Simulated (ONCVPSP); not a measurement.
# Pseudopotential generation for tungsten: ONCV, PBE

Task: generate the file, and judge it by its errors in other configurations, its logarithmic derivatives, its ghosts and its cutoff.

Method: ONCVPSP 4.0.1.1 (patched build), PBE, scalar-relativistic.

### Step 1. Settings

Typed settings, in words:

| Item | Value |
| --- | --- |
| element | tungsten (W, Z = 74) |
| type | optimised norm-conserving Vanderbilt (ONCV) |
| frozen core | [Kr] 4d10 4f14 |
| valence charge | 14 |
| reference configuration | 5s2 5p6 5d4 6s2 |
| partial waves | 5s+6s: rc 2.00 bohr, ncon 5, nbas 10, qcut 5 1/bohr, 2 projectors; 5p: rc 1.90 bohr, ncon 4, nbas 8, qcut 7.6 1/bohr, 2 projectors, debl 2.1 Ha; 5d: rc 1.60 bohr, ncon 5, nbas 8, qcut 5.6 1/bohr, 3 projectors, debl 0.9 Ha |
| local potential | polynomial inside 1.55 bohr (lpopt 4, dvloc0 -1 Ha) |
| core correction | not asked for |

The nodes and maxima of the atom's own shells, from an earlier all-electron run, set the scale for the radii.

All-electron outer shells of the reference configuration (PBE, scalar-relativistic, ld1.x):

| shell | level (eV) | outermost node (bohr) | outermost maximum (bohr) |
| --- | --- | --- | --- |
| 5s | -79.07 | 0.53 | 0.96 |
| 5p | -43.20 | 0.57 | 1.09 |
| 4f | -33.21 | – | 0.43 |
| 6s | -5.71 | 1.28 | 2.67 |
| 5d | -4.48 | 0.63 | 1.49 |
| 6p | -1.36 | 1.54 | 3.75 |

### Step 2. Generating the potential

The input, W.dat:

```
# ATOM AND REFERENCE CONFIGURATION
# atsym  z   nc   nv     iexc    psfile
  W 74.00   10    4        4      upf
#
#   n    l    f
    1    0    2.00
    2    0    2.00
    2    1    6.00
    3    0    2.00
    3    1    6.00
    3    2   10.00
    4    0    2.00
    4    1    6.00
    4    2   10.00
    4    3   14.00
    5    0    2.00
    5    1    6.00
    5    2    4.00
    6    0    2.00
#
# PSEUDOPOTENTIAL AND OPTIMIZATION
# lmax
    2
#
#   l,   rc,      ep,       ncon, nbas, qcut
    0    2.00    0.00    5   10    5.00
    1    1.90    0.00    4    8    7.60
    2    1.60    0.00    5    8    5.60
#
# LOCAL POTENTIAL
# lloc, lpopt,  rc(5),   dvloc0
    4    4    1.55   -1.00
#
# VANDERBILT-KLEINMAN-BYLANDER PROJECTORs
# l, nproj, debl
    0    2    3.90
    1    2    2.10
    2    3    0.90
#
# MODEL CORE CHARGE
# icmod, fcfact, rcfact
    0    0.00    0.00
#
# LOG DERIVATIVE ANALYSIS
# epsh1, epsh2, depsh
   -4.00    5.00    0.02
#
# OUTPUT GRID
# rlmax, drl
    6.00    0.01
#
# TEST CONFIGURATIONS
# ncnf
    4
# nvcnf
#   n    l    f
    4
    5    0    2.00
    5    1    6.00
    5    2    4.00
    6    0    1.00
#
    4
    5    0    2.00
    5    1    6.00
    5    2    4.00
    6    0    0.00
#
    4
    5    0    2.00
    5    1    6.00
    5    2    3.00
    6    0    0.00
#
    4
    5    0    2.00
    5    1    6.00
    5    2    4.00
    6    0    1.50
#
```

Command:

```sh
$ oncvpsp.x < W.dat > W.out
```

What the program wrote to W.out (without the consistency checks and plot data):

```text
ONCVPSP  (Optimized Norm-Conservinng Vanderbilt PSeudopotential)
scalar-relativistic version 4.0.1.1, modified

#   n    l    f        energy (Ha)
    1    0    2.00    -2.5540165E+03
    2    0    2.00    -4.4081250E+02
    2    1    6.00    -3.8546869E+02
    3    0    2.00    -1.0152223E+02
    3    1    6.00    -8.5135760E+01
    3    2   10.00    -6.6302367E+01
    4    0    2.00    -2.0944040E+01
    4    1    6.00    -1.5570103E+01
    4    2   10.00    -8.7621447E+00
    4    3   14.00    -1.2203271E+00
    5    0    2.00    -2.9058909E+00
    5    1    6.00    -1.5876493E+00
    5    2    4.00    -1.6464925E-01
    6    0    2.00    -2.0995059E-01

Reference configufation results
  iterations    36
  all-electron total energy (Ha)   -1.61425134D+04

Begin loop to  construct optimized pseudo wave functions
and semi-local pseudopoentials for all angular momenta

Calculating optimized projector #   1

 for l=   0

    Fraction of norm inside rc  0.984906
    Optimizing pswf for qcut=   5.00 a_B^-1,  ecut=  12.52 Ha
    Residual kinetic energy error=  1.99D-04 Ha

    Energy error per electron        Cutoff
         Ha          eV             Ha
         0.01000     0.27211        4.77
         0.00100     0.02721        8.31
         0.00010     0.00272       27.35
         0.00001     0.00027       72.93

Calculating optimized projector #   2

 for l=   0

    Fraction of norm inside rc  0.121050
    Optimizing pswf for qcut=   5.00 a_B^-1,  ecut=  12.52 Ha
    Residual kinetic energy error=  3.24D-04 Ha

    Energy error per electron        Cutoff
         Ha          eV             Ha
         0.01000     0.27211        4.10
         0.00100     0.02721       10.01
         0.00010     0.00272       22.89
         0.00001     0.00027       84.02

   Wellstate for l =  1  n =  7
     eigenvalue =   0.5124
     asymptotic potential =   1.0124
     half-point radius =  6.5551

Calculating optimized projector #   1

 for l=   1

    Fraction of norm inside rc  0.920970
    Optimizing pswf for qcut=   7.60 a_B^-1,  ecut=  28.89 Ha
    Residual kinetic energy error=  1.45D-07 Ha

    Energy error per electron        Cutoff
         Ha          eV             Ha
         0.01000     0.27211        8.64
         0.00100     0.02721       11.25
         0.00010     0.00272       19.35
         0.00001     0.00027       23.52

Calculating optimized projector #   2

 for l=   1

    Fraction of norm inside rc  0.049806
    Optimizing pswf for qcut=   7.60 a_B^-1,  ecut=  28.89 Ha
    Residual kinetic energy error=  4.25D-07 Ha

    Energy error per electron        Cutoff
         Ha          eV             Ha
         0.01000     0.27211        6.87
         0.00100     0.02721        9.57
         0.00010     0.00272       19.04
         0.00001     0.00027       24.04

   Wellstate for l =  2  n =  6
     eigenvalue =   0.7354
     asymptotic potential =   1.2354
     half-point radius =  4.1313

   Wellstate for l =  2  n =  7
     eigenvalue =   1.6354
     asymptotic potential =   2.1354
     half-point radius =  4.4970

Calculating optimized projector #   1

 for l=   2

    Fraction of norm inside rc  0.362498
    Optimizing pswf for qcut=   5.59 a_B^-1,  ecut=  15.63 Ha
    Residual kinetic energy error=  2.77D-04 Ha

    Energy error per electron        Cutoff
         Ha          eV             Ha
         0.01000     0.27211       10.54
         0.00100     0.02721       13.85
         0.00010     0.00272       21.38
         0.00001     0.00027       71.93

Calculating optimized projector #   2

 for l=   2

    Fraction of norm inside rc  0.151678
    Optimizing pswf for qcut=   5.59 a_B^-1,  ecut=  15.63 Ha
    Residual kinetic energy error=  2.69D-04 Ha

    Energy error per electron        Cutoff
         Ha          eV             Ha
         0.01000     0.27211       10.45
         0.00100     0.02721       13.86
         0.00010     0.00272       17.25
         0.00001     0.00027       77.61

Calculating optimized projector #   3

 for l=   2

    Fraction of norm inside rc  0.090465
    Optimizing pswf for qcut=   5.59 a_B^-1,  ecut=  15.63 Ha
    Residual kinetic energy error=  4.20D-04 Ha

    Energy error per electron        Cutoff
         Ha          eV             Ha
         0.01000     0.27211       10.85
         0.00100     0.02721       14.39
         0.00010     0.00272       17.93
         0.00001     0.00027       51.10

Construct Vanderbilt / Kleinmman-Bylander projectors

B matrix Hermiticity error, ll=   0
   1   2    3.5638E-04

  Orthonormal projector coefficients  4.5768E+00  1.1933E+00

B matrix Hermiticity error, ll=   1
   1   2   -1.9872E-04

  Orthonormal projector coefficients  3.4788E+00  7.2143E-01

B matrix Hermiticity error, ll=   2
   1   2    8.6345E-05
   1   3   -1.5363E-04
   2   3    5.8661E-05

  Orthonormal projector coefficients -9.1904E+01  1.5262E+00  2.8919E-01

Pseudoatom total energy  -68.474782

Diagnostic tests using Vanderbilt-Kleinman-Bylander pseudopotentials
  1 or more projectors used as specified by nproj input data

   l    rcore       rmatch      e in        delta e   norm test  slope test

   0   2.0002565   2.0609886  -2.9058909   0.0000025   1.0002074   1.0001866
   0   2.0002565   2.0609886  -0.2099506   0.0000015   1.0000308   1.0000238

   1   1.9067855   1.9646796  -1.5876493   0.0000008   1.0001472   1.0001500
   1   1.9067855   1.9646796   0.5123507   0.0000211   1.0002753   1.0002753

   2   1.6030992   1.6517728  -0.1646492   0.0000063   1.0000706   1.0001020
   2   1.6030992   1.6517728   0.7353507   0.0000113   1.0002346   1.0002346
   2   1.6030992   1.6517728   1.6353508   0.0000098   1.0003191   1.0003191

 Testing for bound ghosts
   n   l    E NL Schr. Eq   E Basis Diag.   E Cutoff

   1   0       -2.905888       -2.905888    112.66
   2   0       -0.209949       -0.192437    112.66

   2   1       -1.587649       -1.587647     83.70

       2                      -16.152411    172.05  WARNING - GHOST(-)
   3   2       -0.164643       -0.150200    172.05

 Testing for highly-localized positive-energy ghosts
       l    <radius>/rc     E Basis Diag.   E Cutoff

       2        0.533924       56.358578    172.05  WARNING - GHOST(+)

Test configuration 0

   n   l     f        eae           eps        diff
   1   0  2.0000-2554.01648257
   2   0  2.0000 -440.81249975
   2   1  6.0000 -385.46869021
   3   0  2.0000 -101.52222840
   3   1  6.0000  -85.13576036
   3   2 10.0000  -66.30236720
   4   0  2.0000  -20.94403960
   4   1  6.0000  -15.57010256
   4   2 10.0000   -8.76214472
   4   3 14.0000   -1.22032709
   5   0  2.0000   -2.90589091   -2.90588845    2.47D-06
   5   1  6.0000   -1.58764932   -1.58764856    7.58D-07
   5   2  4.0000   -0.16464925   -0.16464298    6.27D-06
   6   0  2.0000   -0.20995059   -0.20994912    1.47D-06

    Total energies and differences
      AE_ref= -1.61425134D+04  AE_tst= -1.61425134D+04  dif=  0.00D+00
      PS_ref= -6.84747823D+01  PS_tst= -6.84747823D+01  dif=  1.71D-13
      PSP excitation error= -1.71D-13

Test configuration 1

   n   l     f        eae           eps        diff
   1   0  2.0000-2554.29339267
   2   0  2.0000 -441.08744223
   2   1  6.0000 -385.74369191
   3   0  2.0000 -101.79738334
   3   1  6.0000  -85.41091876
   3   2 10.0000  -66.57739252
   4   0  2.0000  -21.21929772
   4   1  6.0000  -15.84531711
   4   2 10.0000   -9.03722917
   4   3 14.0000   -1.49534176
   5   0  2.0000   -3.18114191   -3.18270139   -1.56D-03
   5   1  6.0000   -1.86379527   -1.86422923   -4.34D-04
   5   2  4.0000   -0.43098130   -0.43083687    1.44D-04
   6   0  1.0000   -0.44766545   -0.44766677   -1.32D-06

    Total energies and differences
      AE_ref= -1.61425134D+04  AE_tst= -1.61421869D+04  dif=  3.26D-01
      PS_ref= -6.84747823D+01  PS_tst= -6.81481950D+01  dif=  3.27D-01
      PSP excitation error= -1.25D-04

Test configuration 2

   n   l     f        eae           eps        diff
   1   0  2.0000-2554.61257383
   2   0  2.0000 -441.40399517
   2   1  6.0000 -386.06033646
   3   0  2.0000 -102.11383988
   3   1  6.0000  -85.72738216
   3   2 10.0000  -66.89373317
   4   0  2.0000  -21.53583630
   4   1  6.0000  -16.16181158
   4   2 10.0000   -9.35356450
   4   3 14.0000   -1.81143461
   5   0  2.0000   -3.49679521   -3.50079676   -4.00D-03
   5   1  6.0000   -2.17922323   -2.18043229   -1.21D-03
   5   2  4.0000   -0.73062511   -0.73020577    4.19D-04

    Total energies and differences
      AE_ref= -1.61425134D+04  AE_tst= -1.61416107D+04  dif=  9.03D-01
      PS_ref= -6.84747823D+01  PS_tst= -6.75718453D+01  dif=  9.03D-01
      PSP excitation error= -2.51D-04

Test configuration 3

   n   l     f        eae           eps        diff
   1   0  2.0000-2555.09139038
   2   0  2.0000 -441.88462466
   2   1  6.0000 -386.54100199
   3   0  2.0000 -102.59157382
   3   1  6.0000  -86.20512918
   3   2 10.0000  -67.37199265
   4   0  2.0000  -22.01305344
   4   1  6.0000  -16.63916079
   4   2 10.0000   -9.83111873
   4   3 14.0000   -2.28795387
   5   0  2.0000   -3.96754052   -3.97367830   -6.14D-03
   5   1  6.0000   -2.63955155   -2.64243885   -2.89D-03
   5   2  3.0000   -1.14320517   -1.14317588    2.93D-05

    Total energies and differences
      AE_ref= -1.61425134D+04  AE_tst= -1.61406779D+04  dif=  1.84D+00
      PS_ref= -6.84747823D+01  PS_tst= -6.66391945D+01  dif=  1.84D+00
      PSP excitation error= -1.23D-04

Test configuration 4

   n   l     f        eae           eps        diff
   1   0  2.0000-2554.14912929
   2   0  2.0000 -440.94424339
   2   1  6.0000 -385.60045965
   3   0  2.0000 -101.65411103
   3   1  6.0000  -85.26764435
   3   2 10.0000  -66.43418411
   4   0  2.0000  -21.07597664
   4   1  6.0000  -15.70201826
   4   2 10.0000   -8.89399939
   4   3 14.0000   -1.35216610
   5   0  2.0000   -3.03791994   -3.03859220   -6.72D-04
   5   1  6.0000   -1.72023476   -1.72041050   -1.76D-04
   5   2  4.0000   -0.29311719   -0.29305211    6.51D-05
   6   0  1.5000   -0.32547335   -0.32548251   -9.15D-06

    Total energies and differences
      AE_ref= -1.61425134D+04  AE_tst= -1.61423799D+04  dif=  1.33D-01
      PS_ref= -6.84747823D+01  PS_tst= -6.83412308D+01  dif=  1.34D-01
      PSP excitation error= -5.37D-05
```

It took 7.4 s on 1 thread of Neoverse-N1, shared host.

All-electron and pseudo partial waves u(r) = r·R(r), from the program's wave files:

```
r (bohr)    5s AE   5s PS
   0.100   0.1459  0.1758
   0.200   0.2070  0.3464
   0.300  -0.4958  0.5058
   0.400  -0.5722  0.6480
   0.500  -0.1618  0.7681
   0.600   0.3512  0.8632
   0.700   0.7628  0.9317
   0.800   1.0196  0.9726
   0.900   1.1358  0.9850
   1.000   1.1476  0.9700
   1.100   1.0910  0.9309
   1.200   0.9952  0.8730
   1.300   0.8816  0.8014
   1.400   0.7641  0.7198
   1.500   0.6514  0.6317
   1.600   0.5482  0.5417
   1.700   0.4567  0.4553
   1.800   0.3775  0.3773
   1.900   0.3099  0.3099
   2.000   0.2531  0.2531
   2.100   0.2058  0.2058
   2.200   0.1668  0.1667
   2.300   0.1347  0.1347
   2.400   0.1085  0.1085
   2.500   0.0872  0.0872
   2.600   0.0700  0.0700
```

### Step 3. The configuration tests of the same run

The tests as a table, with energies relative to 5s2 5p6 5d4 6s2.

| valence configuration | charge | ΔE all-electron (eV) | error AE − PS (meV) |
| --- | --- | --- | --- |
| 5s2 5p6 5d4 6s1 | +1 | 8.883 | -3.4 |
| 5s2 5p6 5d4 6s0 | +2 | 24.563 | -6.8 |
| 5s2 5p6 5d3 6s0 | +3 | 49.946 | -3.3 |
| 5s2 5p6 5d4 6s1.5 | +0.5 | 3.633 | -1.5 |

### Step 4. Logarithmic derivatives

Taken from the files of the generation run. The phase is arctan(r·R′/R) of the radial function R, unwrapped, with energies in Ha. A pole is an energy at which the radial function vanishes at the test radius. The pseudo phase is shifted by a multiple of π to meet the all-electron one at the reference energy. Levels narrower than the energy grid can be missing from the poles. The last column is the largest difference on the grid between −0.5 and +0.5 Ha.

| channel | radius (bohr) | reference (Ha) | poles AE | poles PS | window around the reference with phases within 0.05 rad (Ha) | largest difference near zero (rad) |
| --- | --- | --- | --- | --- | --- | --- |
| s | 2.02 | -0.21 | -2.78, 3.47 | -2.78, 3.36 | below 4.7 | 0.000 |
| p | 1.93 | -1.59 | -1.18 | -1.18 | the whole range | 0.000 |
| d | 1.62 | -0.16 | 2.18 | 2.18 | the whole range | 0.000 |

Phases (rad) along the scan:

| E (Ha) | s AE | s PS | p AE | p PS |
| --- | --- | --- | --- | --- |
| -3.98 | 1.273 | 1.273 | 1.286 | 1.286 |
| -3.50 | 1.161 | 1.161 | 1.240 | 1.240 |
| -3.02 | -0.800 | -0.800 | 1.160 | 1.160 |
| -2.54 | -1.709 | -1.709 | 0.967 | 0.967 |
| -2.06 | -1.823 | -1.823 | 0.047 | 0.047 |
| -1.58 | -1.915 | -1.915 | -1.315 | -1.315 |
| -1.10 | -2.041 | -2.041 | -1.598 | -1.598 |
| -0.62 | -2.276 | -2.276 | -1.726 | -1.726 |
| -0.14 | -2.827 | -2.827 | -1.833 | -1.833 |
| 0.34 | -3.717 | -3.718 | -1.969 | -1.969 |
| 0.82 | -4.214 | -4.215 | -2.209 | -2.209 |
| 1.30 | -4.425 | -4.427 | -2.767 | -2.767 |
| 1.78 | -4.536 | -4.538 | -3.677 | -3.678 |
| 2.26 | -4.606 | -4.608 | -4.178 | -4.179 |
| 2.74 | -4.655 | -4.659 | -4.390 | -4.391 |
| 3.22 | -4.694 | -4.701 | -4.500 | -4.501 |
| 3.70 | -4.729 | -4.740 | -4.568 | -4.569 |
| 4.18 | -4.762 | -4.783 | -4.616 | -4.617 |
| 4.66 | -4.797 | -4.841 | -4.652 | -4.654 |

### Step 5. Convergence and ghost test

Read off the output, the cutoffs (Ha) at which the residual kinetic energy of the hardest occupied pseudo-wave falls to 1 and 0.1 mHa per electron: 14 Ha and 27 Ha.

The program's own ghost test: GHOST(-) flagged for d at -439.5 eV; GHOST(+) flagged for d at 1533.6 eV.

Cutoff (Ha) at which the first wave of each channel reaches a given error (Ha per electron):

```
  error     s     p     d
1.0e-02   4.8   8.6  10.5
3.2e-03   5.6   9.8  12.3
1.0e-03   8.3  11.3  13.9
3.2e-04  11.5  15.4  15.8
1.0e-04  27.4  19.4  21.4
3.2e-05  64.6  21.8  40.8
1.0e-05  72.9  23.5  71.9
```

### Step 6. Summary of results

| quantity | value |
| --- | --- |
| cutoffs for 1 and 0.1 mHa per electron, occupied waves | 14 Ha and 27 Ha |
| bound ghosts | d at -439.53 eV |
| GHOST(+) flags | d at 1534 eV |
| largest test error (AE − PS) | -6.8 meV, for 5s2 5p6 5d4 6s0 |
| largest phase difference near zero energy, channels read | 0.000 rad |

What this shows: It has a bound ghost (d), a state that the atom doesn't have, and that rules the file out. The worst unpolarised test, 5s2 5p6 5d4 6s0, is off by 6.8 meV on 24.6 eV; by total energies transferability rates as good. Atomic tests can pass in spite of a ghost, since they solve only for the levels asked. By its cutoff, 14 Ha for the looser tolerance, it is soft on the atom at that tolerance. At the looser tolerance the 5d wave is the slowest; 5p needs 11 Ha. Near zero energy the phases of the channels with partial waves agree within 0.001 rad. The program also flags highly localised states, GHOST(+) (d). All of this concerns the isolated atom, not yet a solid.
